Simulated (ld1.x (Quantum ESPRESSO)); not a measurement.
# Radium: generating and testing a TM potential

Do these settings give a usable potential? It is generated, then checked for transferability, scattering, ghosts and hardness.

Method: ld1.x (Quantum ESPRESSO) 7.5, PBE, scalar-relativistic.

**1. The design**

Typed settings, in words:

| Quantity | Value |
| --- | --- |
| element | radium (Ra, Z = 88) |
| type | norm-conserving Troullier–Martins (Kleinman–Bylander form) |
| frozen core | [Rn] |
| valence charge | 2 |
| reference configuration | 6d0 7s2 7p0 |
| partial waves | 7s (bound): rc 3.65 bohr; 7p (bound, empty): rc 3.80 bohr; 6d (bound, empty): rc 4.20 bohr |
| local potential | all-electron potential smoothed inside 3.10 bohr (lloc = -1) |
| core correction | not asked for |

The outer shells as boxes (Hund's rule for the drawing; the calculation is spin-unpolarised):

```
[Rn] core
6d [  ][  ][  ][  ][  ]
7s [↑↓]
7p [  ][  ][  ]
```

The nodes and maxima of the atom's own shells, from an earlier all-electron run, set the scale for the radii.

All-electron outer shells of the reference configuration (PBE, scalar-relativistic, ld1.x):

```
shell  level (eV)  outermost node (bohr)  outermost maximum (bohr)
   6s      -34.97                   0.86                      1.53
   6p      -16.58                   0.98                      1.84
   7s       -3.28                   2.00                      4.10
   6d       -1.31                   1.22                      3.03
   7p       -1.01                   2.56                      5.74
```

**2. The generation run**

Ra.in

```
 &input
   title='Ra', zed=88., rel=1, dft='PBE', iswitch=3,
   config='[Rn] 6d0 7s2 7p0',
   nld=3, rlderiv=4.55, eminld=-2.0, emaxld=5.0, deld=0.02
 /
 &inputp
   pseudotype=2, tm=.true., lloc=-1, rcloc=3.10,
   nlcc=.false.,
   file_pseudopw='Ra.UPF', file_wfcaegen='ae.wfc', file_wfcncgen='nc.wfc', file_beta='beta', file_chi='chi'
 /
3
7S  1  0   2.00   0.00  3.65  3.65  0.0
7P  2  1   0.00   0.00  3.80  3.80  0.0
6D  3  2   0.00   0.00  4.20  4.20  0.0
 &test
   configts(1)='6d0 7s2 7p0'
 /
```

Run with:

```
$ ld1.x < Ra.in > Ra.out
```

Output in Ra.out (without the banner and most projector matrices):

```text
     Program LD1 v.7.5
     --------------------------- All-electron run ----------------------------

     Ra
     scalar relativistic calculation

     atomic number is 88.00
     dft =PBE   lsd =0 sic =0 latt =0  beta=0.20 tr2=1.0E-14
     Exchange-correlation= PBE
                           (   1   4   3   4   0   0   0)
     mesh =1287 r(mesh) =  99.25211 a.u. xmin = -7.00 dx = 0.01250
     1 Ry =  13.60569312 eV, c = 137.03599908

     n l     nl                  e(Ry)          e(Ha)          e(eV)
     1 0     1S 1( 2.00)     -7661.8001     -3830.9000   -104244.1007
     2 0     2S 1( 2.00)     -1408.0449      -704.0224    -19157.4268
     2 1     2P 1( 6.00)     -1185.7713      -592.8857    -16133.2409
     3 0     3S 1( 2.00)      -349.2708      -174.6354     -4752.0714
     3 1     3P 1( 6.00)      -286.8596      -143.4298     -3902.9231
     4 0     4S 1( 2.00)       -85.6922       -42.8461     -1165.9011
     4 1     4P 1( 6.00)       -65.2820       -32.6410      -888.2063
     3 2     3D 1(10.00)      -229.1484      -114.5742     -3117.7227
     5 0     5S 1( 2.00)       -17.8199        -8.9100      -242.4524
     5 1     5P 1( 6.00)       -11.7318        -5.8659      -159.6188
     4 2     4D 1(10.00)       -43.5338       -21.7669      -592.3069
     6 0     6S 1( 2.00)        -2.5699        -1.2850       -34.9655
     5 2     5D 1(10.00)        -5.0862        -2.5431       -69.2018
     4 3     4F 1(14.00)       -20.0286       -10.0143      -272.5029
     6 1     6P 1( 6.00)        -1.2185        -0.6093       -16.5790
     6 2     6D 1( 0.00)        -0.0964        -0.0482        -1.3116
     7 0     7S 1( 2.00)        -0.2412        -0.1206        -3.2814
     7 1     7P 1( 0.00)        -0.0741        -0.0371        -1.0087

     final scf error:  9.0E-16 reached in  35 iterations

     Etot =  -49948.629694 Ry,  -24974.314847 Ha, -679585.727526 eV

     Ekin =   57794.692121 Ry,   28897.346060 Ha,  786336.845134 eV
     Encl = -125675.026770 Ry,  -62837.513385 Ha,-1709895.847462 eV
     Eh   =   18804.243937 Ry,    9402.121968 Ha,  255844.772416 eV
     Exc  =    -872.538981 Ry,    -436.269491 Ha,  -11871.497613 eV

     normalization and overlap integrals

     s(1S/1S) =  1.000000  <r> =   0.0145  <r2> =    0.0003  r(max) =   0.0087
     s(2S/2S) =  1.000000  <r> =   0.0612  <r2> =    0.0044  r(max) =   0.0516
     s(2P/2P) =  1.000000  <r> =   0.0564  <r2> =    0.0039  r(max) =   0.0438
     s(3S/3S) =  1.000000  <r> =   0.1578  <r2> =    0.0285  r(max) =   0.1455
     s(3P/3P) =  1.000000  <r> =   0.1611  <r2> =    0.0301  r(max) =   0.1474
     s(4S/4S) =  1.000000  <r> =   0.3438  <r2> =    0.1333  r(max) =   0.3239
     s(4P/4P) =  1.000000  <r> =   0.3687  <r2> =    0.1543  r(max) =   0.3448
     s(3D/3D) =  1.000000  <r> =   0.1463  <r2> =    0.0250  r(max) =   0.1207
     s(5S/5S) =  1.000000  <r> =   0.7314  <r2> =    0.5980  r(max) =   0.6857
     s(5P/5P) =  1.000000  <r> =   0.8256  <r2> =    0.7653  r(max) =   0.7673
     s(4D/4D) =  1.000000  <r> =   0.3842  <r2> =    0.1700  r(max) =   0.3491
     s(6S/6S) =  1.000000  <r> =   1.6739  <r2> =    3.1346  r(max) =   1.5260
     s(5D/5D) =  1.000000  <r> =   0.9957  <r2> =    1.1296  r(max) =   0.8804
     s(4F/4F) =  1.000000  <r> =   0.3877  <r2> =    0.1772  r(max) =   0.3081
     s(6P/6P) =  1.000000  <r> =   2.0958  <r2> =    4.9617  r(max) =   1.8407
     s(6D/6D) =  1.000000  <r> =   4.3018  <r2> =   22.5470  r(max) =   3.0349
     s(7S/7S) =  1.000000  <r> =   4.7377  <r2> =   25.3693  r(max) =   4.0966
     s(7P/7P) =  1.000000  <r> =   6.9204  <r2> =   54.6808  r(max) =   5.7412

     ------------------------ End of All-electron run ------------------------

     --------------------- Generating NC pseudopotential ---------------------

      Generating local potential from pseudized AE potential:
      Matching radius rcloc =   3.1000

      Local pseudo, rcloc= 3.073 Estimated cut-off energy=     2.65 Ry

      Wfc   7S  rcut= 3.661  Using Troullier-Martins method

      Wfc   7P  rcut= 3.753  Using Troullier-Martins method

      Wfc   6D  rcut= 4.148  Using Troullier-Martins method

     ------------------- End of pseudopotential generation -------------------

     [... the all-electron block is printed once more ...]


     Computing logarithmic derivative in   4.55594
     Computing logarithmic derivative in   4.55594
     Computing the partial wave expansion
     R is outside the sphere for l=    0 j= 0.00
     R is outside the sphere for l=    1 j= 0.00
     R is outside the sphere for l=    2 j= 0.00

     ---------------------- Testing the pseudopotential ----------------------

     Ra
     scalar relativistic calculation

     atomic number is 88.00   valence charge is  2.00
     dft =PBE   lsd =0 sic =0 latt =0  beta=0.20 tr2=1.0E-14
     mesh =1287 r(mesh) =  99.25211 xmin = -7.00 dx = 0.01250

     n l     nl             e AE (Ry)        e PS (Ry)    De AE-PS (Ry)
     3 2     6D   1( 0.00)       -0.09640       -0.09640       -0.00000
     1 0     7S   1( 2.00)       -0.24118       -0.24118        0.00000
     2 1     7P   1( 0.00)       -0.07414       -0.07414       -0.00000

     eps = 1.2E-15  iter =  6

     Etot =  -49948.629694 Ry,  -24974.314847 Ha, -679585.727526 eV
     Etotps =    -1.111042 Ry,      -0.555521 Ha,     -15.116491 eV

     Ekin =       0.255501 Ry,       0.127751 Ha,       3.476271 eV
     Encl =      -2.075950 Ry,      -1.037975 Ha,     -28.244733 eV
     Ehrt =       0.759353 Ry,       0.379677 Ha,      10.331527 eV
     Ecxc =      -0.450371 Ry,      -0.225185 Ha,      -6.127604 eV
     Epseu=       0.400424 Ry,       0.200212 Ha,       5.448048 eV

     ---------------------- End of pseudopotential test ----------------------
```

It took 1.8 s on 1 thread of Neoverse-V2, shared host. This counts the later configuration tests of the new file too.

All-electron and pseudo partial waves u(r) = r·R(r), from the program's wave files:

| r (bohr) | 7s AE | 7s PS |
| --- | --- | --- |
| 0.210 | -0.0642 | 0.0107 |
| 0.420 | 0.0475 | 0.0220 |
| 0.630 | 0.1494 | 0.0343 |
| 0.840 | -0.0042 | 0.0484 |
| 1.050 | -0.1706 | 0.0650 |
| 1.260 | -0.2463 | 0.0847 |
| 1.470 | -0.2327 | 0.1084 |
| 1.680 | -0.1598 | 0.1369 |
| 1.890 | -0.0572 | 0.1708 |
| 2.100 | 0.0538 | 0.2105 |
| 2.310 | 0.1598 | 0.2554 |
| 2.520 | 0.2537 | 0.3044 |
| 2.730 | 0.3326 | 0.3549 |
| 2.940 | 0.3960 | 0.4034 |
| 3.150 | 0.4448 | 0.4464 |
| 3.360 | 0.4805 | 0.4806 |
| 3.570 | 0.5049 | 0.5049 |
| 3.780 | 0.5195 | 0.5195 |
| 3.990 | 0.5261 | 0.5261 |
| 4.200 | 0.5259 | 0.5259 |
| 4.410 | 0.5199 | 0.5199 |
| 4.620 | 0.5091 | 0.5091 |
| 4.830 | 0.4946 | 0.4946 |
| 5.040 | 0.4770 | 0.4770 |
| 5.250 | 0.4572 | 0.4572 |
| 5.460 | 0.4357 | 0.4357 |

[end of part 1 of 2]
